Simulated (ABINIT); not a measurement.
# ZrB (Cmmm) in ABINIT: single point with PBE+D3(BJ)

Aim: the single point of ZrB with PBE+D3(BJ).

Everything below comes from runs of ABINIT 10.8.3 (patched build). Logs are shortened: lines on timing, memory, paths and dates and some standing lists are left out, and cuts for length are marked. The log counts tension as positive stress, the text compression.

### Step 1. Starting point

Symmetry: Cmmm, No. 65, orthorhombic system. The conventional cell has a = 3.923 Å, b = 3.971 Å, c = 4.014 Å, α = 90.00°, β = 90.00°, γ = 90.00°. Around Zr (site symmetry mmm) lie 4 B at 1.96 to 1.99 Å. Around B (site symmetry mmm) lie 4 Zr at 1.96 to 1.99 Å.

The cell was built by a generator and needn't be a form met in nature.

### Step 2. Single point, PBE+D3(BJ)

File run.abi:

```
pp_dirpath "./"
pseudos "Zr.GGA_PBE-JTH.xml, B.GGA_PBE-JTH.xml"

acell 3*1.0
rprim
     3.7065720511    -3.7524599115     0.0000000000
     3.7065720511     3.7524599115     0.0000000000
     0.0000000000     0.0000000000     7.5852579198
ntypat 2
znucl 40 5
natom 2
typat 1 2
xred
     0.0000000000     0.0000000000     0.5000000000
     0.5000000000     0.5000000000     0.5000000000
chkprim 0
chksymtnons 0
tolsym 1.0e-6

ecut 462.593566 eV
pawecutdg 34.0
pawxcdev 0
pawovlp 30

kptopt 1
ngkpt 8 8 5
nshiftk 1
shiftk 0.0 0.0 0.0

ixc 11
vdw_xc 7

nband 12
occopt 3
tsmear 0.05 eV

nstep 100
tolvrs 1.0e-9

iomode 3
prtwf 0
prteig 0
prtebands 0
enunit 1
prtden 1
prtvha 1
prtvclmb 1
prtpot 1
```

Potentials or basis: JTH PAW PBE v2.0.

Launch:

```bash
abinit run.abi > log 2>&1
```

run.abo:

```text
.Version 10.8.3 of ABINIT
 Symmetries : space group Cm m m (# 65); Bravais oC (1-face-center ortho.)
================================================================================
 Values of the parameters that define the memory need of the present run
     intxc =       0    ionmov =       0      iscf =      17    lmnmax =      18
     lnmax =       6     mgfft =      30  mpssoang =       3    mqgrid =    3001
     natom =       2  nloc_mem =       2    nspden =       1   nspinor =       1
    nsppol =       1      nsym =       8    n1xccc =       1    ntypat =       2
    occopt =       3   xclevel =       2
       mpw =         728          nfft =       12000          nkpt =          63
 PAW method is used; the additional fine FFT grid is defined by:
   mgfftf=        40    nfftf =     36000
================================================================================
================================================================================

--------------------------------------------------------------------------------
------------- Echo of variables that govern the present computation ------------
--------------------------------------------------------------------------------
 -outvars: echo values of preprocessed input variables --------
            acell      1.0000000000E+00  1.0000000000E+00  1.0000000000E+00 Bohr
              amu      9.12240000E+01  1.08110000E+01
          chkprim           0
      chksymtnons           0
             ecut      1.70000000E+01 Hartree
           enunit           1
                       outvar_i_n : Printing only first  50 k-points.
              ixc          11
                       outvar_i_n : Printing only first  50 k-points.
         kptrlatt        8    0    0      0    8    0      0    0    5
          kptrlen      3.79262896E+01
            natom           2
            nband          12
            ngfft          20      20      30
          ngfftdg          30      30      40
             nkpt          63
            nstep         100
             nsym           8
           ntypat           2
                       prtocc : prtvol=0, do not print more k-points.
           occopt           3
        pawecutdg      3.40000000E+01 Hartree
          pawovlp      3.0000000000E+01
         pawxcdev           0
        prtebands           0
           prteig           0
           prtpot           1
         prtvclmb           1
           prtvha           1
            prtwf           0
            rprim      3.7065720511E+00 -3.7524599115E+00  0.0000000000E+00
                       3.7065720511E+00  3.7524599115E+00  0.0000000000E+00
                       0.0000000000E+00  0.0000000000E+00  7.5852579198E+00
          spgroup          65
           tolsym      1.00000000E-06
           tolvrs      1.00000000E-09
           tsmear      1.83746611E-03 Hartree
            typat      1  2
           useylm           1
           vdw_xc           7
                       outvars : Printing only first  50 k-points.
           xangst      0.0000000000E+00  0.0000000000E+00  2.0069728136E+00
                       1.9614334587E+00 -1.4543097119E-17  2.0069728136E+00
            xcart      0.0000000000E+00  0.0000000000E+00  3.7926289599E+00
                       3.7065720511E+00 -2.7482470577E-17  3.7926289599E+00
             xred      0.0000000000E+00  0.0000000000E+00  5.0000000000E-01
                       5.0000000000E-01  5.0000000000E-01  5.0000000000E-01
            znucl       40.00000    5.00000

================================================================================

 chkinp: Checking input parameters for consistency.

================================================================================
== DATASET  1 ==================================================================

--- !DatasetInfo
iteration_state: {dtset: 1, }
dimensions: {natom: 2, nkpt: 63, mband: 12, nsppol: 1, nspinor: 1, nspden: 1, mpw: 728, }
cutoff_energies: {ecut:  17.0, pawecutdg:  34.0, }
electrons: {nelect:   1.50000000E+01, charge:   0.00000000E+00, occopt:   3.00000000E+00, tsmear:   1.83746611E-03, }
meta: {optdriver: 0, ionmov: 0, optcell: 0, iscf: 17, paral_kgb: 0, }
...

 Exchange-correlation functional for the present dataset will be:
  GGA: Perdew-Burke-Ernzerhof functional - ixc=11
  J.P.Perdew, K.Burke, M.Ernzerhof, PRL 77, 3865 (1996)

 Real(R)+Recip(G) space primitive vectors, cartesian coordinates (Bohr,Bohr^-1):
 R(1)=  3.7065721 -3.7524599  0.0000000  G(1)=  0.1348955 -0.1332459  0.0000000
 R(2)=  3.7065721  3.7524599  0.0000000  G(2)=  0.1348955  0.1332459  0.0000000
 R(3)=  0.0000000  0.0000000  7.5852579  G(3)=  0.0000000  0.0000000  0.1318347
 Unit cell volume ucvol=  2.1100311E+02 bohr^3
 Angles (23,13,12)=  9.00000000E+01  9.00000000E+01  9.07049568E+01 degrees

 Coarse grid specifications (used for wave-functions):

 getcut: wavevector=  0.0000  0.0000  0.0000  ngfft=  20  20  30
         ecut(hartree)=     17.000   => boxcut(ratio)=   2.04314

 Fine grid specifications (used for densities):

 getcut: wavevector=  0.0000  0.0000  0.0000  ngfft=  30  30  40
         ecut(hartree)=     34.000   => boxcut(ratio)=   2.00902
[... 43 lines left out ...]

 Cartesian components of stress tensor (hartree/bohr^3)
  sigma(1 1)= -3.76713980E-03  sigma(3 2)=  0.00000000E+00
  sigma(2 2)= -3.71647695E-03  sigma(3 1)=  0.00000000E+00
  sigma(3 3)=  1.32997511E-04  sigma(2 1)=  0.00000000E+00

--- !ResultsGS
iteration_state: {dtset: 1, }
comment   : Summary of ground state results
lattice_vectors:
- [  3.7065721,  -3.7524599,   0.0000000, ]
- [  3.7065721,   3.7524599,   0.0000000, ]
- [  0.0000000,   0.0000000,   7.5852579, ]
lattice_lengths: [   5.27443,    5.27443,    7.58526, ]
lattice_angles: [ 90.000,  90.000,  90.705, ] # degrees, (23, 13, 12)
lattice_volume:   2.1100311E+02
convergence: {deltae: -1.404E-11, res2:  9.579E-11, residm:  8.461E-05, diffor: null, }
etotal    :  -5.02016256E+01
entropy   :   0.00000000E+00
fermie    :   3.32115218E-01
cartesian_stress_tensor: # hartree/bohr^3
- [ -3.76713980E-03,   0.00000000E+00,   0.00000000E+00, ]
- [  0.00000000E+00,  -3.71647695E-03,   0.00000000E+00, ]
- [  0.00000000E+00,   0.00000000E+00,   1.32997511E-04, ]
pressure_GPa:   7.2088E+01
xred      :
- [  0.0000E+00,   0.0000E+00,   5.0000E-01, Zr]
- [  5.0000E-01,   5.0000E-01,   5.0000E-01,  B]
cartesian_forces: # hartree/bohr
- [ -0.00000000E+00,  -0.00000000E+00,  -0.00000000E+00, ]
- [ -0.00000000E+00,  -0.00000000E+00,  -0.00000000E+00, ]
force_length_stats: {min:   0.00000000E+00, max:   0.00000000E+00, mean:   0.00000000E+00, }
...

 Integrated electronic density in atomic spheres:
 ------------------------------------------------
 Atom  Sphere_radius  Integrated_density
    1        2.22030          9.70596899
    2        1.70617          2.16676707

================================================================================

 ----iterations are completed or convergence reached----

 Mean square residual over all n,k,spin=   30.015E-08; max=  84.607E-06
 reduced coordinates (array xred) for    2 atoms
       0.000000000000      0.000000000000      0.500000000000
       0.500000000000      0.500000000000      0.500000000000
 rms dE/dt=  0.0000E+00; max dE/dt=  0.0000E+00; dE/dt below (all hartree)
    1       0.000000000000      0.000000000000      0.000000000000
    2       0.000000000000      0.000000000000      0.000000000000

 cartesian coordinates (angstrom) at end:
    1      0.00000000000000     0.00000000000000     2.00697281362827
    2      1.96143345868145    -0.00000000000000     2.00697281362827

 cartesian forces (hartree/bohr) at end:
    1     -0.00000000000000    -0.00000000000000    -0.00000000000000
    2     -0.00000000000000    -0.00000000000000    -0.00000000000000
 frms,max,avg= 0.0000000E+00 0.0000000E+00   0.000E+00  0.000E+00  0.000E+00 h/b

 cartesian forces (eV/Angstrom) at end:
    1     -0.00000000000000    -0.00000000000000    -0.00000000000000
    2     -0.00000000000000    -0.00000000000000    -0.00000000000000
 frms,max,avg= 0.0000000E+00 0.0000000E+00   0.000E+00  0.000E+00  0.000E+00 e/A
 length scales=  1.000000000000  1.000000000000  1.000000000000 bohr
              =  0.529177210544  0.529177210544  0.529177210544 angstroms
 Fermi (or HOMO) energy (eV) =   9.03732   Average Vxc (eV)= -10.43370
 Eigenvalues (   eV  ) for nkpt=  63  k points:
 kpt#   1, nband= 12, wtk=  0.00313, kpt=  0.0000  0.0000  0.0000 (reduced coord)
 -38.65417  -16.94561  -16.21668  -16.11626    0.80342    6.75570    6.91918    9.18529
  13.41965   13.66699   13.73350   13.77095
 prteigrs : prtvol=0 or 1, do not print more k-points.

--- !EnergyTerms
iteration_state     : {dtset: 1, }
comment             : Components of total free energy in Hartree
kinetic             :  1.46577112136694E+01
hartree             :  1.36866307481983E+01
xc                  : -8.11806408499309E+00
Ewald energy        : -3.54657690060460E+01
psp_core            :  1.40717645962095E+00
local_psp           : -4.79301395430763E+01
PAW spherical_terms :  1.15876660814635E+01
VdWaals_dft_d       : -2.64189367885832E-02
internal            : -5.02012070679517E+01
'-kT*entropy'       : -4.20342220210207E-04
total_energy        : -5.02016274101719E+01
total_energy_eV     : -1.36605587363502E+03
...

--- !EnergyTermsDC
iteration_state     : {dtset: 1, }
comment             : '"Double-counting" decomposition of free energy'
band_energy         : -5.06270502695543E+00
Ewald energy        : -3.54657690060460E+01
psp_core            :  1.40717645962095E+00
xc_dc               : -1.24298887399575E+01
PAW spherical_terms :  1.37639997667181E+00
VdWaals_dft_d       : -2.64189367885832E-02
internal            : -5.02012052734548E+01
'-kT*entropy'       : -4.20342220210207E-04
total_energy_dc     : -5.02016256156750E+01
total_energy_dc_eV  : -1.36605582480427E+03
...

--- !EnergyTermsWithPAWCore
iteration_state     : {dtset: 1, }
comment             : 'Components of total free energy, including PAW core contributions'
Total energy        : -3.62347797890141E+03
Total energy DC     : -3.62347797710691E+03
Total energy (eV)   : -9.85998588376928E+04
Total energy DC (eV): -9.85998587888621E+04
...

 Cartesian components of stress tensor (hartree/bohr^3)
  sigma(1 1)= -3.76713980E-03  sigma(3 2)=  0.00000000E+00
  sigma(2 2)= -3.71647695E-03  sigma(3 1)=  0.00000000E+00
  sigma(3 3)=  1.32997511E-04  sigma(2 1)=  0.00000000E+00

-Cartesian components of stress tensor (GPa)         [Pressure=  7.2088E+01 GPa]
- sigma(1 1)= -1.10833080E+02  sigma(3 2)=  0.00000000E+00
- sigma(2 2)= -1.09342527E+02  sigma(3 1)=  0.00000000E+00
- sigma(3 3)=  3.91292188E+00  sigma(2 1)=  0.00000000E+00

== END DATASET(S) ==============================================================
================================================================================

 -outvars: echo values of variables after computation  --------
            acell      1.0000000000E+00  1.0000000000E+00  1.0000000000E+00 Bohr
           etotal     -5.0201625616E+01
            fcart     -0.0000000000E+00 -0.0000000000E+00 -0.0000000000E+00
                      -0.0000000000E+00 -0.0000000000E+00 -0.0000000000E+00
            rprim      3.7065720511E+00 -3.7524599115E+00  0.0000000000E+00
                       3.7065720511E+00  3.7524599115E+00  0.0000000000E+00
                       0.0000000000E+00  0.0000000000E+00  7.5852579198E+00
           strten     -3.7671398050E-03 -3.7164769524E-03  1.3299751147E-04
                       0.0000000000E+00  0.0000000000E+00  0.0000000000E+00
           xangst      0.0000000000E+00  0.0000000000E+00  2.0069728136E+00
                       1.9614334587E+00 -1.4543097119E-17  2.0069728136E+00
             xred      0.0000000000E+00  0.0000000000E+00  5.0000000000E-01
                       5.0000000000E-01  5.0000000000E-01  5.0000000000E-01
 Calculation completed.
```

It took 16 s on 1 thread of Arm Neoverse V1, shared host; peak memory 0.11 GiB.

Results:

* Free energy: -1366.0558 eV
* Pressure: 72.1 GPa
* Band gap on the k mesh: none (metal or under the smearing width)

Stress tensor (GPa, compression positive):
```
110.83   0.00   0.00
  0.00 109.34   0.00
  0.00   0.00  -3.91
```

Caveat: the pressure on the cell as given is tens of GPa; the atomic spheres overlap.
